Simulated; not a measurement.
Debugging energies of removing a hydrogen of C3H6Se, SMILES CC1C[Se]1 (the DFT code, driven from Python).

The cells in order, each with its output:

```python
import dft as az
```

```python
def energy(molecule, charge=0, unpaired=0):
    calc = molecule.calculation().functional('HF')
    if charge:
        calc = calc.charge(charge)
    if unpaired:
        calc = calc.spin('collinear', total=unpaired)
    report = calc.run().report
    if report['published_state_doubts']:
        print('  doubts:', report['published_state_doubts'])
    return report['free_energy_ev']
```

```python
GEOMETRY = '''
C    -0.70140    0.92580    0.15890
C     0.10670   -0.05930   -0.58350
C     0.84560   -0.96300    0.27050
Se   -0.58230   -1.86140   -0.57130
H    -1.51510    1.35750   -0.56870
H    -1.26500    0.54280    1.02510
H    -0.08390    1.81390    0.49180
H     0.65220    0.26200   -1.53230
H     0.76350   -0.79980    1.42130
H     1.86280   -1.26970   -0.10880
'''
```

```python
def without(molecule, index):
    rest = az.Crystal.molecule()
    for i, site in enumerate(molecule.cartesian_sites):
        if i != index:
            rest = rest.atom(site.symbol, site.position_ang)
    return rest

c3h6se = az.Crystal.molecule()
for line in GEOMETRY.strip().splitlines():
    symbol, *xyz = line.split()
    c3h6se = c3h6se.atom(symbol, [float(v) for v in xyz])

whole = energy(c3h6se, 0)
hydrogen = energy(az.Crystal.molecule().atom('H', (0, 0, 0)), 0, 1)
print(f'E(molecule) = {whole:.5f} eV, E(H) = {hydrogen:.5f} eV')
for index in [6, 7, 9]:
    radical = energy(without(c3h6se, index), 0, 1)
    print(f'H{index}: homolysis {(radical + hydrogen - whole):.3f} eV')
    anion = energy(without(c3h6se, index), -1)
    print(f'H{index}: loss of a proton {(anion - whole):.3f} eV')
```

    Traceback (most recent call last):
      File "<cell 4>", line 13, in <module>
        whole = energy(c3h6se, 0)
      File "<cell 2>", line 7, in energy
        report = calc.run().report
                 ~~~~~~~~^^
      ...
    dft.RefusalError: crystal.periodic: [false, false, false] — plane waves serve no molecule in free space; run it in a periodic box (the manual's SCF settings, § Molecules in a box). Leave crystal.periodic out and type crystal.lattice, kpoints, scf.occupations.method, an open shell's moments and, for an ion, output.charged_corrections. Or set basis.gaussian

Find the fault and give the corrected session.

The fault: no basis is stated. Mended:

```diff
--- before
+++ after
@@
 def energy(molecule, charge=0, unpaired=0):
-    calc = molecule.calculation().functional('HF')
+    calc = (
+        molecule.calculation()
+        .basis(gaussian='def2-TZVP')
+        .functional('HF')
+    )
     if charge:
```

Run as a notebook:

(earlier cells as before)

In [2]:
```python
def energy(molecule, charge=0, unpaired=0):
    calc = (
        molecule.calculation()
        .basis(gaussian='def2-TZVP')
        .functional('HF')
    )
    if charge:
        calc = calc.charge(charge)
    if unpaired:
        calc = calc.spin('collinear', total=unpaired)
    report = calc.run().report
    if report['published_state_doubts']:
        print('  doubts:', report['published_state_doubts'])
    return report['free_energy_ev']
```

In [3]:
```python
GEOMETRY = '''
C    -0.70140    0.92580    0.15890
C     0.10670   -0.05930   -0.58350
C     0.84560   -0.96300    0.27050
Se   -0.58230   -1.86140   -0.57130
H    -1.51510    1.35750   -0.56870
H    -1.26500    0.54280    1.02510
H    -0.08390    1.81390    0.49180
H     0.65220    0.26200   -1.53230
H     0.76350   -0.79980    1.42130
H     1.86280   -1.26970   -0.10880
'''
```

In [4]:
```python
def without(molecule, index):
    rest = az.Crystal.molecule()
    for i, site in enumerate(molecule.cartesian_sites):
        if i != index:
            rest = rest.atom(site.symbol, site.position_ang)
    return rest

c3h6se = az.Crystal.molecule()
for line in GEOMETRY.strip().splitlines():
    symbol, *xyz = line.split()
    c3h6se = c3h6se.atom(symbol, [float(v) for v in xyz])

whole = energy(c3h6se, 0)
hydrogen = energy(az.Crystal.molecule().atom('H', (0, 0, 0)), 0, 1)
print(f'E(molecule) = {whole:.5f} eV, E(H) = {hydrogen:.5f} eV')
for index in [6, 7, 9]:
    radical = energy(without(c3h6se, index), 0, 1)
    print(f'H{index}: homolysis {(radical + hydrogen - whole):.3f} eV')
    anion = energy(without(c3h6se, index), -1)
    print(f'H{index}: loss of a proton {(anion - whole):.3f} eV')
```
```text
E(molecule) = -68489.29745 eV, E(H) = -13.60052 eV
H6: homolysis 3.696 eV
H6: loss of a proton 18.035 eV
H7: homolysis 3.831 eV
H7: loss of a proton 17.546 eV
H9: homolysis 3.768 eV
H9: loss of a proton 17.858 eV
```

Caveats:
- Total energies depend on the basis set; only differences at equal settings carry meaning.
- The geometry is a force-field or estimated start, not a minimum of this method, and the basis set is short of its limit. All parts are taken at fixed geometry, without zero-point energy.
- Hartree-Fock leaves correlation out, so bond, atomisation and ionisation energies come out well too low.
- The spin-orbit lowering of heavy atoms is left out.
- Anions want diffuse functions, which this basis lacks.
- Wall time of the script: 52 s on 1 thread of Arm Neoverse V1, with other jobs on the host, peak memory 0.53 GiB.
